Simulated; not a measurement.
# CSe: the potential curve near its minimum, part 2 of 3

Aim: the potential curve near its minimum, for CSe, with the cost of each level.

Gaussian bases.

## Step 20: Bond length 1.8217 Å, PBE-D4/def2-QZVPP

File input.yaml:

```yaml
crystal:
  periodic: [false, false, false]
  atoms:
    - { symbol: C, position_ang: [0.0, 0.0, 0.0] }
    - { symbol: Se, position_ang: [0.0, 0.0, 1.8217] }
basis:
  gaussian: { orbitals: def2-QZVPP.json }
hamiltonian:
  xc: pbe
  dispersion: d4
```

On the command line:

```sh
dft run input.yaml --threads 2 --pin off --max-ram 5120MiB --backend cpu --events-out ev --progress --plain --runs-dir out
```

The program printed, shortened:

```text
Warning: RAYON_NUM_THREADS=2 ignored (pool sized by the plan → 2); use --threads N
[...]
Functional definition: PBE
[...]
663 factors; their error is unknown
[...]
mean field -66374.29122962 eV, -2439.2102125780 hartree, gradient 5.8e-5 eV, S^2 0.000000; 0 other end points of the search recorded, 0 dependent functions left out
reference -66374.29125788 eV, -2439.2102136164 hartree; 20, 20 occupied and 126, 126 virtual orbitals, 663 factors
Total energy: -66374.31906752 eV, -2439.2112356019 hartree
```

It took 0.73 s on 2 threads of Arm Neoverse V2, shared host; peak memory 0.13 GiB.

## Step 21: Bond length 1.9053 Å, PBE-D4/def2-QZVPP

input.yaml: that of step 20 with these lines changed.

```diff
@@ -4,3 +4,3 @@
     - { symbol: C, position_ang: [0.0, 0.0, 0.0] }
-    - { symbol: Se, position_ang: [0.0, 0.0, 1.8217] }
+    - { symbol: Se, position_ang: [0.0, 0.0, 1.9053] }
 basis:
```

On the command line:

```sh
dft run input.yaml --threads 2 --pin off --max-ram 5120MiB --backend cpu --events-out ev --progress --plain --runs-dir out
```

The program printed, shortened:

```text
Warning: RAYON_NUM_THREADS=2 ignored (pool sized by the plan → 2); use --threads N
[...]
Functional definition: PBE
[...]
663 factors; their error is unknown
[...]
mean field -66373.92025371 eV, -2439.1965794648 hartree, gradient 6.2e-5 eV, S^2 0.000000; 0 other end points of the search recorded, 0 dependent functions left out
reference -66373.92028223 eV, -2439.1965805128 hartree; 20, 20 occupied and 126, 126 virtual orbitals, 663 factors
Total energy: -66373.94800339 eV, -2439.1975992467 hartree
```

It took 0.72 s on 2 threads of Arm Neoverse V2, shared host; peak memory 0.13 GiB.

## Step 22: Bond length 1.4707 Å, r2SCAN-D4/def2-QZVPP

File input.yaml:

```yaml
crystal:
  periodic: [false, false, false]
  atoms:
    - { symbol: C, position_ang: [0.0, 0.0, 0.0] }
    - { symbol: Se, position_ang: [0.0, 0.0, 1.4707] }
basis:
  gaussian: { orbitals: def2-QZVPP.json }
hamiltonian:
  xc: r2scan
  dispersion: d4
```

On the command line:

```sh
dft run input.yaml --threads 2 --pin off --max-ram 5120MiB --backend cpu --events-out ev --progress --plain --runs-dir out
```

The program printed, shortened:

```text
Warning: RAYON_NUM_THREADS=2 ignored (pool sized by the plan → 2); use --threads N
[...]
Functional definition: r2SCAN
[...]
663 factors; their error is unknown
[...]
mean field -66383.18450501 eV, -2439.5370344204 hartree, gradient 1.7e-5 eV, S^2 0.000000; 0 other end points of the search recorded, 0 dependent functions left out
reference -66383.18451347 eV, -2439.5370347313 hartree; 20, 20 occupied and 126, 126 virtual orbitals, 663 factors
Total energy: -66383.18996351 eV, -2439.5372350168 hartree
```

Wall time 1.7 s (2 threads of Arm Neoverse V2, shared host); peak memory 0.14 GiB.

## Step 23: Bond length 1.5376 Å, r2SCAN-D4/def2-QZVPP

input.yaml: that of step 22 with these lines changed.

```diff
@@ -4,3 +4,3 @@
     - { symbol: C, position_ang: [0.0, 0.0, 0.0] }
-    - { symbol: Se, position_ang: [0.0, 0.0, 1.4707] }
+    - { symbol: Se, position_ang: [0.0, 0.0, 1.5376] }
 basis:
```

On the command line:

```sh
dft run input.yaml --threads 2 --pin off --max-ram 5120MiB --backend cpu --events-out ev --progress --plain --runs-dir out
```

The program printed, shortened:

```text
Warning: RAYON_NUM_THREADS=2 ignored (pool sized by the plan → 2); use --threads N
[...]
Functional definition: r2SCAN
[...]
663 factors; their error is unknown
[...]
mean field -66383.98004665 eV, -2439.5662700366 hartree, gradient 3.0e-5 eV, S^2 0.000000; 0 other end points of the search recorded, 0 dependent functions left out
reference -66383.98005512 eV, -2439.5662703478 hartree; 20, 20 occupied and 126, 126 virtual orbitals, 663 factors
Total energy: -66383.98550016 eV, -2439.5664704493 hartree
```

Run time: 1.6 s. Hardware: 2 threads of Arm Neoverse V2, shared host; peak memory 0.14 GiB.

## Step 24: Bond length 1.5961 Å, r2SCAN-D4/def2-QZVPP

input.yaml: that of step 23 with these lines changed.

```diff
@@ -4,3 +4,3 @@
     - { symbol: C, position_ang: [0.0, 0.0, 0.0] }
-    - { symbol: Se, position_ang: [0.0, 0.0, 1.5376] }
+    - { symbol: Se, position_ang: [0.0, 0.0, 1.5961] }
 basis:
```

On the command line:

```sh
dft run input.yaml --threads 2 --pin off --max-ram 5120MiB --backend cpu --events-out ev --progress --plain --runs-dir out
```

The program printed, shortened:

```text
Warning: RAYON_NUM_THREADS=2 ignored (pool sized by the plan → 2); use --threads N
[...]
Functional definition: r2SCAN
[...]
663 factors; their error is unknown
[...]
mean field -66384.35485338 eV, -2439.5800439300 hartree, gradient 4.3e-5 eV, S^2 0.000000; 0 other end points of the search recorded, 0 dependent functions left out
reference -66384.35486186 eV, -2439.5800442414 hartree; 20, 20 occupied and 126, 126 virtual orbitals, 663 factors
Total energy: -66384.36030248 eV, -2439.5802441807 hartree
```

Run time: 1.8 s. Hardware: 2 threads of Arm Neoverse V2, shared host; peak memory 0.14 GiB.

## Step 25: Bond length 1.6379 Å, r2SCAN-D4/def2-QZVPP

input.yaml: that of step 24 with these lines changed.

```diff
@@ -4,3 +4,3 @@
     - { symbol: C, position_ang: [0.0, 0.0, 0.0] }
-    - { symbol: Se, position_ang: [0.0, 0.0, 1.5961] }
+    - { symbol: Se, position_ang: [0.0, 0.0, 1.6379] }
 basis:
```

On the command line:

```sh
dft run input.yaml --threads 2 --pin off --max-ram 5120MiB --backend cpu --events-out ev --progress --plain --runs-dir out
```

The program printed, shortened:

```text
Warning: RAYON_NUM_THREADS=2 ignored (pool sized by the plan → 2); use --threads N
[...]
Functional definition: r2SCAN
[...]
663 factors; their error is unknown
[...]
mean field -66384.48294460 eV, -2439.5847511953 hartree, gradient 4.3e-5 eV, S^2 0.000000; 0 other end points of the search recorded, 0 dependent functions left out
reference -66384.48295308 eV, -2439.5847515071 hartree; 20, 20 occupied and 126, 126 virtual orbitals, 663 factors
Total energy: -66384.48839050 eV, -2439.5849513285 hartree
```

It took 1.7 s on 2 threads of Arm Neoverse V2, shared host; peak memory 0.14 GiB.

## Step 26: Bond length 1.6713 Å, r2SCAN-D4/def2-QZVPP

input.yaml: that of step 25 with these lines changed.

```diff
@@ -4,3 +4,3 @@
     - { symbol: C, position_ang: [0.0, 0.0, 0.0] }
-    - { symbol: Se, position_ang: [0.0, 0.0, 1.6379] }
+    - { symbol: Se, position_ang: [0.0, 0.0, 1.6713] }
 basis:
```

On the command line:

```sh
dft run input.yaml --threads 2 --pin off --max-ram 5120MiB --backend cpu --events-out ev --progress --plain --runs-dir out
```

The program printed, shortened:

```text
Warning: RAYON_NUM_THREADS=2 ignored (pool sized by the plan → 2); use --threads N
[...]
Functional definition: r2SCAN
[...]
663 factors; their error is unknown
[...]
mean field -66384.51830329 eV, -2439.5860506032 hartree, gradient 5.2e-5 eV, S^2 0.000000; 0 other end points of the search recorded, 0 dependent functions left out
reference -66384.51831178 eV, -2439.5860509153 hartree; 20, 20 occupied and 126, 126 virtual orbitals, 663 factors
Total energy: -66384.52374658 eV, -2439.5862506405 hartree
```

Run time: 1.7 s. Hardware: 2 threads of Arm Neoverse V2, shared host; peak memory 0.14 GiB.

## Step 27: Bond length 1.7131 Å, r2SCAN-D4/def2-QZVPP

input.yaml: that of step 26 with these lines changed.

```diff
@@ -4,3 +4,3 @@
     - { symbol: C, position_ang: [0.0, 0.0, 0.0] }
-    - { symbol: Se, position_ang: [0.0, 0.0, 1.6713] }
+    - { symbol: Se, position_ang: [0.0, 0.0, 1.7131] }
 basis:
```

On the command line:

```sh
dft run input.yaml --threads 2 --pin off --max-ram 5120MiB --backend cpu --events-out ev --progress --plain --runs-dir out
```

The program printed, shortened:

```text
Warning: RAYON_NUM_THREADS=2 ignored (pool sized by the plan → 2); use --threads N
[...]
Functional definition: r2SCAN
[...]
663 factors; their error is unknown
[...]
mean field -66384.49373439 eV, -2439.5851477129 hartree, gradient 6.4e-5 eV, S^2 0.000000; 0 other end points of the search recorded, 0 dependent functions left out
reference -66384.49374290 eV, -2439.5851480254 hartree; 20, 20 occupied and 126, 126 virtual orbitals, 663 factors
Total energy: -66384.49917433 eV, -2439.5853476268 hartree
```

It took 1.6 s on 2 threads of Arm Neoverse V2, shared host; peak memory 0.14 GiB.

## Step 28: Bond length 1.7632 Å, r2SCAN-D4/def2-QZVPP

input.yaml: that of step 27 with these lines changed.

```diff
@@ -4,3 +4,3 @@
     - { symbol: C, position_ang: [0.0, 0.0, 0.0] }
-    - { symbol: Se, position_ang: [0.0, 0.0, 1.7131] }
+    - { symbol: Se, position_ang: [0.0, 0.0, 1.7632] }
 basis:
```

On the command line:

```sh
dft run input.yaml --threads 2 --pin off --max-ram 5120MiB --backend cpu --events-out ev --progress --plain --runs-dir out
```

The program printed, shortened:

```text
Warning: RAYON_NUM_THREADS=2 ignored (pool sized by the plan → 2); use --threads N
[...]
Functional definition: r2SCAN
[...]
663 factors; their error is unknown
[...]
mean field -66384.38312661 eV, -2439.5810829519 hartree, gradient 6.6e-5 eV, S^2 0.000000; 0 other end points of the search recorded, 0 dependent functions left out
reference -66384.38313513 eV, -2439.5810832650 hartree; 20, 20 occupied and 126, 126 virtual orbitals, 663 factors
Total energy: -66384.38856231 eV, -2439.5812827103 hartree
```

Wall time 1.7 s (2 threads of Arm Neoverse V2, shared host); peak memory 0.14 GiB.

## Step 29: Bond length 1.8217 Å, r2SCAN-D4/def2-QZVPP

input.yaml: that of step 28 with these lines changed.

```diff
@@ -4,3 +4,3 @@
     - { symbol: C, position_ang: [0.0, 0.0, 0.0] }
-    - { symbol: Se, position_ang: [0.0, 0.0, 1.7632] }
+    - { symbol: Se, position_ang: [0.0, 0.0, 1.8217] }
 basis:
```

On the command line:

```sh
dft run input.yaml --threads 2 --pin off --max-ram 5120MiB --backend cpu --events-out ev --progress --plain --runs-dir out
```

The program printed, shortened:

```text
Warning: RAYON_NUM_THREADS=2 ignored (pool sized by the plan → 2); use --threads N
[...]
Functional definition: r2SCAN
[...]
663 factors; their error is unknown
[...]
mean field -66384.16854111 eV, -2439.5731970804 hartree, gradient 8.6e-6 eV, S^2 0.000000; 0 other end points of the search recorded, 0 dependent functions left out
reference -66384.16854966 eV, -2439.5731973943 hartree; 20, 20 occupied and 126, 126 virtual orbitals, 663 factors
Total energy: -66384.17397141 eV, -2439.5733966401 hartree
```

It took 1.8 s on 2 threads of Arm Neoverse V2, shared host; peak memory 0.14 GiB.

## Step 30: Bond length 1.9053 Å, r2SCAN-D4/def2-QZVPP

input.yaml: that of step 29 with these lines changed.

```diff
@@ -4,3 +4,3 @@
     - { symbol: C, position_ang: [0.0, 0.0, 0.0] }
-    - { symbol: Se, position_ang: [0.0, 0.0, 1.8217] }
+    - { symbol: Se, position_ang: [0.0, 0.0, 1.9053] }
 basis:
```

On the command line:

```sh
dft run input.yaml --threads 2 --pin off --max-ram 5120MiB --backend cpu --events-out ev --progress --plain --runs-dir out
```

The program printed, shortened:

```text
Warning: RAYON_NUM_THREADS=2 ignored (pool sized by the plan → 2); use --threads N
[...]
Functional definition: r2SCAN
[...]
663 factors; their error is unknown
[...]
mean field -66383.75117126 eV, -2439.5578590212 hartree, gradient 8.0e-5 eV, S^2 0.000000; 0 other end points of the search recorded, 0 dependent functions left out
reference -66383.75117984 eV, -2439.5578593364 hartree; 20, 20 occupied and 126, 126 virtual orbitals, 663 factors
Total energy: -66383.75659229 eV, -2439.5580582404 hartree
```

Wall time 1.7 s (2 threads of Arm Neoverse V2, shared host); peak memory 0.14 GiB.

## Step 31: Bond length 1.4707 Å, B3LYP-D4/def2-QZVPP

File input.yaml:

```yaml
crystal:
  periodic: [false, false, false]
  atoms:
    - { symbol: C, position_ang: [0.0, 0.0, 0.0] }
    - { symbol: Se, position_ang: [0.0, 0.0, 1.4707] }
basis:
  gaussian: { orbitals: def2-QZVPP.json }
hamiltonian:
  xc: { name: B3LYP }
  dispersion: d4
```

On the command line:

```sh
dft run input.yaml --threads 2 --pin off --max-ram 5120MiB --backend cpu --events-out ev --progress --plain --runs-dir out
```

The program printed, shortened:

```text
Warning: RAYON_NUM_THREADS=2 ignored (pool sized by the plan → 2); use --threads N
[...]
Functional definition: B3LYP
[...]
718 factors; their error is unknown
[...]
mean field -66385.21003102 eV, -2439.6114711286 hartree, gradient 6.3e-5 eV, S^2 0.000000; 0 other end points of the search recorded, 0 dependent functions left out
reference -66385.21020301 eV, -2439.6114774490 hartree; 20, 20 occupied and 126, 126 virtual orbitals, 718 factors
Total energy: -66385.25711539 eV, -2439.6132014473 hartree
```

It took 1.1 s on 2 threads of Arm Neoverse V2, shared host; peak memory 0.22 GiB.

## Step 32: Bond length 1.5376 Å, B3LYP-D4/def2-QZVPP

input.yaml: that of step 31 with these lines changed.

```diff
@@ -4,3 +4,3 @@
     - { symbol: C, position_ang: [0.0, 0.0, 0.0] }
-    - { symbol: Se, position_ang: [0.0, 0.0, 1.4707] }
+    - { symbol: Se, position_ang: [0.0, 0.0, 1.5376] }
 basis:
```

On the command line:

```sh
dft run input.yaml --threads 2 --pin off --max-ram 5120MiB --backend cpu --events-out ev --progress --plain --runs-dir out
```

The program printed, shortened:

```text
Warning: RAYON_NUM_THREADS=2 ignored (pool sized by the plan → 2); use --threads N
[...]
Functional definition: B3LYP
[...]
718 factors; their error is unknown
[...]
mean field -66386.00173662 eV, -2439.6405657726 hartree, gradient 2.2e-5 eV, S^2 0.000000; 0 other end points of the search recorded, 0 dependent functions left out
reference -66386.00190916 eV, -2439.6405721134 hartree; 20, 20 occupied and 126, 126 virtual orbitals, 718 factors
Total energy: -66386.04876512 eV, -2439.6422940382 hartree
```

Run time: 1.2 s. Hardware: 2 threads of Arm Neoverse V2, shared host; peak memory 0.21 GiB.

## Step 33: Bond length 1.5961 Å, B3LYP-D4/def2-QZVPP

input.yaml: that of step 32 with these lines changed.

```diff
@@ -4,3 +4,3 @@
     - { symbol: C, position_ang: [0.0, 0.0, 0.0] }
-    - { symbol: Se, position_ang: [0.0, 0.0, 1.5376] }
+    - { symbol: Se, position_ang: [0.0, 0.0, 1.5961] }
 basis:
```

On the command line:

```sh
dft run input.yaml --threads 2 --pin off --max-ram 5120MiB --backend cpu --events-out ev --progress --plain --runs-dir out
```

The program printed, shortened:

```text
Warning: RAYON_NUM_THREADS=2 ignored (pool sized by the plan → 2); use --threads N
[...]
Functional definition: B3LYP
[...]
718 factors; their error is unknown
[...]
mean field -66386.37425479 eV, -2439.6542555629 hartree, gradient 2.4e-5 eV, S^2 0.000000; 0 other end points of the search recorded, 0 dependent functions left out
reference -66386.37442816 eV, -2439.6542619343 hartree; 20, 20 occupied and 126, 126 virtual orbitals, 718 factors
Total energy: -66386.42123136 eV, -2439.6559819202 hartree
```

Run time: 1.2 s. Hardware: 2 threads of Arm Neoverse V2, shared host; peak memory 0.21 GiB.

## Step 34: Bond length 1.6379 Å, B3LYP-D4/def2-QZVPP

input.yaml: that of step 33 with these lines changed.

```diff
@@ -4,3 +4,3 @@
     - { symbol: C, position_ang: [0.0, 0.0, 0.0] }
-    - { symbol: Se, position_ang: [0.0, 0.0, 1.5961] }
+    - { symbol: Se, position_ang: [0.0, 0.0, 1.6379] }
 basis:
```

On the command line:

```sh
dft run input.yaml --threads 2 --pin off --max-ram 5120MiB --backend cpu --events-out ev --progress --plain --runs-dir out
```

The program printed, shortened:

```text
Warning: RAYON_NUM_THREADS=2 ignored (pool sized by the plan → 2); use --threads N
[...]
Functional definition: B3LYP
[...]
718 factors; their error is unknown
[...]
mean field -66386.50116132 eV, -2439.6589192919 hartree, gradient 3.0e-5 eV, S^2 0.000000; 0 other end points of the search recorded, 0 dependent functions left out
reference -66386.50133544 eV, -2439.6589256907 hartree; 20, 20 occupied and 126, 126 virtual orbitals, 718 factors
Total energy: -66386.54809840 eV, -2439.6606441977 hartree
```

Wall time 1.1 s (2 threads of Arm Neoverse V2, shared host); peak memory 0.21 GiB.

## Step 35: Bond length 1.6713 Å, B3LYP-D4/def2-QZVPP

input.yaml: that of step 34 with these lines changed.

```diff
@@ -4,3 +4,3 @@
     - { symbol: C, position_ang: [0.0, 0.0, 0.0] }
-    - { symbol: Se, position_ang: [0.0, 0.0, 1.6379] }
+    - { symbol: Se, position_ang: [0.0, 0.0, 1.6713] }
 basis:
```

On the command line:

```sh
dft run input.yaml --threads 2 --pin off --max-ram 5120MiB --backend cpu --events-out ev --progress --plain --runs-dir out
```

The program printed, shortened:

```text
Warning: RAYON_NUM_THREADS=2 ignored (pool sized by the plan → 2); use --threads N
[...]
Functional definition: B3LYP
[...]
718 factors; their error is unknown
[...]
mean field -66386.53579009 eV, -2439.6601918756 hartree, gradient 3.9e-5 eV, S^2 0.000000; 0 other end points of the search recorded, 0 dependent functions left out
reference -66386.53596487 eV, -2439.6601982988 hartree; 20, 20 occupied and 126, 126 virtual orbitals, 718 factors
Total energy: -66386.58269380 eV, -2439.6619155552 hartree
```

Wall time 1.1 s (2 threads of Arm Neoverse V2, shared host); peak memory 0.21 GiB.

## Step 36: Bond length 1.7131 Å, B3LYP-D4/def2-QZVPP

input.yaml: that of step 35 with these lines changed.

```diff
@@ -4,3 +4,3 @@
     - { symbol: C, position_ang: [0.0, 0.0, 0.0] }
-    - { symbol: Se, position_ang: [0.0, 0.0, 1.6713] }
+    - { symbol: Se, position_ang: [0.0, 0.0, 1.7131] }
 basis:
```

On the command line:

```sh
dft run input.yaml --threads 2 --pin off --max-ram 5120MiB --backend cpu --events-out ev --progress --plain --runs-dir out
```

The program printed, shortened:

```text
Warning: RAYON_NUM_THREADS=2 ignored (pool sized by the plan → 2); use --threads N
[...]
Functional definition: B3LYP
[...]
718 factors; their error is unknown
[...]
mean field -66386.51057056 eV, -2439.6592650751 hartree, gradient 3.8e-5 eV, S^2 0.000000; 0 other end points of the search recorded, 0 dependent functions left out
reference -66386.51074623 eV, -2439.6592715307 hartree; 20, 20 occupied and 126, 126 virtual orbitals, 718 factors
Total energy: -66386.55742972 eV, -2439.6609871175 hartree
```

Run time: 1.1 s. Hardware: 2 threads of Arm Neoverse V2, shared host; peak memory 0.21 GiB.

## Step 37: Bond length 1.7632 Å, B3LYP-D4/def2-QZVPP

input.yaml: that of step 36 with these lines changed.

```diff
@@ -4,3 +4,3 @@
     - { symbol: C, position_ang: [0.0, 0.0, 0.0] }
-    - { symbol: Se, position_ang: [0.0, 0.0, 1.7131] }
+    - { symbol: Se, position_ang: [0.0, 0.0, 1.7632] }
 basis:
```

On the command line:

```sh
dft run input.yaml --threads 2 --pin off --max-ram 5120MiB --backend cpu --events-out ev --progress --plain --runs-dir out
```

The program printed, shortened:

```text
Warning: RAYON_NUM_THREADS=2 ignored (pool sized by the plan → 2); use --threads N
[...]
Functional definition: B3LYP
[...]
718 factors; their error is unknown
[...]
mean field -66386.39951584 eV, -2439.6551838894 hartree, gradient 2.5e-5 eV, S^2 0.000000; 0 other end points of the search recorded, 0 dependent functions left out
reference -66386.39969259 eV, -2439.6551903849 hartree; 20, 20 occupied and 126, 126 virtual orbitals, 718 factors
Total energy: -66386.44631649 eV, -2439.6569037817 hartree
```

Run time: 1.1 s. Hardware: 2 threads of Arm Neoverse V2, shared host; peak memory 0.21 GiB.

## Step 38: Bond length 1.8217 Å, B3LYP-D4/def2-QZVPP

input.yaml: that of step 37 with these lines changed.

```diff
@@ -4,3 +4,3 @@
     - { symbol: C, position_ang: [0.0, 0.0, 0.0] }
-    - { symbol: Se, position_ang: [0.0, 0.0, 1.7632] }
+    - { symbol: Se, position_ang: [0.0, 0.0, 1.8217] }
 basis:
```

On the command line:

```sh
dft run input.yaml --threads 2 --pin off --max-ram 5120MiB --backend cpu --events-out ev --progress --plain --runs-dir out
```

The program printed, shortened:

```text
Warning: RAYON_NUM_THREADS=2 ignored (pool sized by the plan → 2); use --threads N
[...]
Functional definition: B3LYP
[...]
718 factors; their error is unknown
[...]
mean field -66386.18471643 eV, -2439.6472901567 hartree, gradient 3.9e-5 eV, S^2 0.000000; 0 other end points of the search recorded, 0 dependent functions left out
reference -66386.18489442 eV, -2439.6472966977 hartree; 20, 20 occupied and 126, 126 virtual orbitals, 718 factors
Total energy: -66386.23143946 eV, -2439.6490071963 hartree
```

Wall time 1.1 s (2 threads of Arm Neoverse V2, shared host); peak memory 0.21 GiB.

## Step 39: Bond length 1.9053 Å, B3LYP-D4/def2-QZVPP

input.yaml: that of step 38 with these lines changed.

```diff
@@ -4,3 +4,3 @@
     - { symbol: C, position_ang: [0.0, 0.0, 0.0] }
-    - { symbol: Se, position_ang: [0.0, 0.0, 1.8217] }
+    - { symbol: Se, position_ang: [0.0, 0.0, 1.9053] }
 basis:
```

On the command line:

```sh
dft run input.yaml --threads 2 --pin off --max-ram 5120MiB --backend cpu --events-out ev --progress --plain --runs-dir out
```

The program printed, shortened:

```text
Warning: RAYON_NUM_THREADS=2 ignored (pool sized by the plan → 2); use --threads N
[...]
Functional definition: B3LYP
[...]
718 factors; their error is unknown
[...]
mean field -66385.76742766 eV, -2439.6319550770 hartree, gradient 4.3e-5 eV, S^2 0.000000; 0 other end points of the search recorded, 0 dependent functions left out
reference -66385.76760724 eV, -2439.6319616765 hartree; 20, 20 occupied and 126, 126 virtual orbitals, 718 factors
Total energy: -66385.81401453 eV, -2439.6336671131 hartree
```

It took 1 s on 2 threads of Arm Neoverse V2, shared host; peak memory 0.21 GiB.

(Continued in part 3 of 3.)
